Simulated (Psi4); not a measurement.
# SiH3I (SMILES [SiH3]I): BP86/def2-SVP (core potential, sweep point 3)

Aim: the vertical singlet–triplet gap of SiH3I at BP86/def2-SVP (core potential, sweep point 3), from 2 runs. 

Program for the calculation: Psi4 1.11.

14 further runs of the same task are left out: 10 that didn't finish, 4 set aside as unsound or not needed.

## (1) The system as given

The species is SiH3I (5 atoms), meant as a singlet with charge 0. As SMILES, `[SiH3]I`. The coordinates come from a PBE0-D4/def2-TZVP relaxation.

Bond lengths: Si1–I2 2.439 Å, Si1–H3 1.481 Å, Si1–H4 1.481 Å, Si1–H5 1.481 Å. Angles: I2–Si1–H3 108.5°, I2–Si1–H4 108.5°, I2–Si1–H5 108.4°, H3–Si1–H4 110.5°, H3–Si1–H5 110.5°, H4–Si1–H5 110.5°.

## (2) A single-point energy at BP86/def2-SVP (core potential, sweep point 3)

Contents of h3isi.in:

```
memory 1600 MB

molecule geom {
  Si    -0.31293865     0.13095802    -0.14607583
  I      3.60503053    -1.74478413     1.39423993
  H     -2.16260258     0.16818563     1.95378784
  H     -1.26857315    -1.42806603    -2.26464779
  H      0.23338118     2.73443370    -1.01534985
  units bohr
  symmetry c1
}

set {
  reference            rks
  puream               true
  scf_type             pk
  dft_radial_points    35
  dft_spherical_points 110
}

e_tot, wfn = energy("bp86/def2-SVP", return_wfn=True)
```

Command:

```console
$ psi4 -i h3isi.in -o h3isi.out -n 1
```

h3isi.out:

```text
Psi4 1.11 release

   => Loading Basis Set <=

    Name: DEF2-SVP
    Role: ORBITAL
    Keyword: BASIS

    !!!  WARNING: ECP capability is in beta. Please check occupations closely.  !!!

         ---------------------------------------------------------
                                   SCF
                              RKS Reference
                        1 Threads,   1525 MiB Core
         ---------------------------------------------------------

  ==> Geometry <==

    Molecular point group: c1
    Full point group: C1

    Geometry (in Bohr), charge = 0, multiplicity = 1:

       Center              X                  Y                   Z               Mass
    ------------   -----------------  -----------------  -----------------  -----------------
         SI          -3.134362755623     1.500586512958    -1.232248396964    27.976926534650
         I            0.783606424377    -0.375155637042     0.308067363036   126.904471900000
         H           -4.984026685623     1.537814122958     0.867615273036     1.007825032230
         H           -4.089997255623    -0.058437537042    -3.350820356964     1.007825032230
         H           -2.588042925623     4.104062192958    -2.101522416964     1.007825032230

  Running in c1 symmetry.

  Rotational constants: A =      2.82522  B =      0.10711  C =      0.10711 [cm^-1]
  Rotational constants: A =  84697.83219  B =   3211.07390  C =   3211.07099 [MHz]
  Nuclear repulsion =  103.891267759660039

  Charge       = 0
  Multiplicity = 1
  Electrons    = 42
  Nalpha       = 21
  Nbeta        = 21

  ==> Algorithm <==

  SCF Algorithm Type is PK.
  DIIS enabled.
  MOM disabled.
  Fractional occupation disabled.
  Guess Type is SAD.
  Energy threshold   = 1.00e-06
  Density threshold  = 1.00e-06
  Integral threshold = 1.00e-12

  ==> Primary Basis <==

  Basis Set: DEF2-SVP
    Blend: DEF2-SVP
    Number of shells: 27
    Number of basis functions: 59
    Number of Cartesian functions: 62
    Spherical Harmonics?: true
    Max angular momentum: 2

  Core potential: DEF2-SVP
    Number of shells: 4
    Number of ECP primitives: 29
    Number of ECP core electrons: 28
    Max angular momentum: 3

  ==> DFT Potential <==

   => LibXC <=

    Version 7.1.2

   => Composite Functional: BP86 <=

    BP86 GGA Exchange-Correlation Functional

    Deriv               =              1
    GGA                 =           TRUE
    Meta                =          FALSE

    Exchange Hybrid     =          FALSE
    MP2 Hybrid          =          FALSE

   => Exchange Functionals <=

    1.0000     XC_GGA_X_B88

   => Correlation Functionals <=

    1.0000     XC_GGA_C_P86

   => LibXC Density Thresholds  <==

    XC_GGA_C_P86:  1.00E-15
    XC_GGA_X_B88:  1.00E-15

   => Molecular Quadrature <=

    Radial Scheme          =       TREUTLER
    Pruning Scheme         =           NONE
    Nuclear Scheme         =       TREUTLER

    Blocking Scheme        =         OCTREE
    BS radius alpha        =              1
    Pruning alpha          =              1
    Radial Points          =             35
    Spherical Points       =            110
    Total Points           =          18482
    Total Blocks           =            190
    Max Points             =            250
    Max Functions          =             59
    Weights Tolerance      =       1.00E-15

  ==> Integral Setup <==

  Using in-core PK algorithm.
   Calculation information:
      Number of atoms:                   5
      Number of AO shells:              27
      Number of primitives:             56
      Number of atomic orbitals:        62
      Number of basis functions:        59

      Integral cutoff                 1.00e-12
      Number of threads:                 1

  Performing in-core PK
  Using 3134670 doubles for integral storage.
  We computed 70133 shell quartets total.
  Whereas there are 71631 unique shell quartets.

  ==> DiskJK: Disk-Based J/K Matrices <==

    J tasked:                  Yes
    K tasked:                   No
    wK tasked:                  No
    Memory [MiB]:             1116
    Schwarz Cutoff:          1E-12

  Cached 100.0% of DFT collocation blocks in 0.028 [GiB].

  Minimum eigenvalue in the overlap matrix is 8.9662380922E-03.
  Reciprocal condition number of the overlap matrix is 2.1760221991E-03.
    Using symmetric orthogonalization.

  ==> Pre-Iterations <==

  SCF Guess: Superposition of Atomic Densities via on-the-fly atomic UHF (no occupation information).

   -------------------------
    Irrep   Nso     Nmo
   -------------------------
     A         59      59
   -------------------------
    Total      59      59
   -------------------------

  ==> Iterations <==

                        Total Energy        Delta E     RMS |[F,P]|

   @RKS iter SAD:  -586.27148806925322   -5.86271e+02   0.00000e+00
   @RKS iter   1:  -588.91167902198049   -2.64019e+00   8.69114e-03 DIIS/ADIIS
   @RKS iter   2:  -588.88882424807252    2.28548e-02   1.00201e-02 DIIS/ADIIS
   @RKS iter   3:  -589.08236912279119   -1.93545e-01   1.53570e-03 DIIS/ADIIS
   @RKS iter   4:  -589.08812706436470   -5.75794e-03   7.83326e-04 DIIS/ADIIS
   @RKS iter   5:  -589.08980564274066   -1.67858e-03   9.91011e-05 DIIS
   @RKS iter   6:  -589.08983582691940   -3.01842e-05   9.20500e-06 DIIS
   @RKS iter   7:  -589.08983606089555   -2.33976e-07   2.17329e-06 DIIS
   @RKS iter   8:  -589.08983607527512   -1.43796e-08   3.39153e-07 DIIS
  Energy and wave function converged.

  ==> Post-Iterations <==

   Electrons on quadrature grid:
      Ntotal   =   41.9999728874 ; deviation = -2.711e-05

    Orbital Energies [Eh]
    ---------------------

    Doubly Occupied:

       1A    -65.486057     2A     -6.612191     3A     -5.101509
       4A     -4.679974     5A     -4.668178     6A     -4.668177
       7A     -3.518079     8A     -3.514174     9A     -3.514173
      10A     -1.817282    11A     -1.813465    12A     -1.813464
      13A     -1.803768    14A     -1.803501    15A     -0.651701
      16A     -0.499733    17A     -0.339999    18A     -0.339972
      19A     -0.319191    20A     -0.242883    21A     -0.242881

    Virtual:

      22A     -0.058661    23A      0.008234    24A      0.008400
      25A      0.025387    26A      0.171626    27A      0.216885
      28A      0.257361    29A      0.257460    30A      0.286378
      31A      0.286424    32A      0.305341    33A      0.362720
      34A      0.362728    35A      0.385932    36A      0.385990
      37A      0.419551    38A      0.467027    39A      0.467084
      40A      0.506093    41A      0.557140    42A      0.557226
      43A      0.614688    44A      0.823519    45A      0.823611
      46A      0.895369    47A      1.287288    48A      1.424043
      49A      1.424372    50A      1.560683    51A      1.640575
      52A      1.640831    53A      1.885985    54A      2.097761
      55A      2.097782    56A     18.463390    57A     18.463391
      58A     18.656561    59A     55.945737

    Final Occupation by Irrep:
              A
    DOCC [    21 ]
    NA   [    21 ]
    NB   [    21 ]

  @RKS Final Energy:  -589.08983607527512

   => Energetics <=

    Nuclear Repulsion Energy =            103.8912677596600389
    One-Electron Energy =               -1127.7783369816456798
    Two-Electron Energy =                 479.2033235640681710
    DFT Exchange-Correlation Energy =     -44.4060904173577171
    Empirical Dispersion Energy =           0.0000000000000000
    VV10 Nonlocal Energy =                  0.0000000000000000
    Total Energy =                       -589.0898360752751159

Computation Completed

Properties will be evaluated at   0.000000,   0.000000,   0.000000 [a0]

Properties computed using the SCF density matrix

 Multipole Moments:

 ------------------------------------------------------------------------------------
     Multipole            Electronic (a.u.)      Nuclear  (a.u.)        Total (a.u.)
 ------------------------------------------------------------------------------------

 L = 1.  Multiply by 2.5417464519 to convert [e a0] to [Debye]
 Dipole X            :         35.5583738          -35.9529848           -0.3946110
 Dipole Y            :        -17.0236175           17.2127590            0.1891415
 Dipole Z            :         13.9792897          -14.1345210           -0.1552312
 Magnitude           :                                                    0.4643157

 ------------------------------------------------------------------------------------

	total time  =          0 seconds =       0.00 minutes

    Psi4 run time: 0:00:00.76
```

Wall time 1.3 s (1 thread of AMD EPYC 9R45 (Zen 5), shared host); peak memory 0.24 GiB.

[end of part 1 of 2]
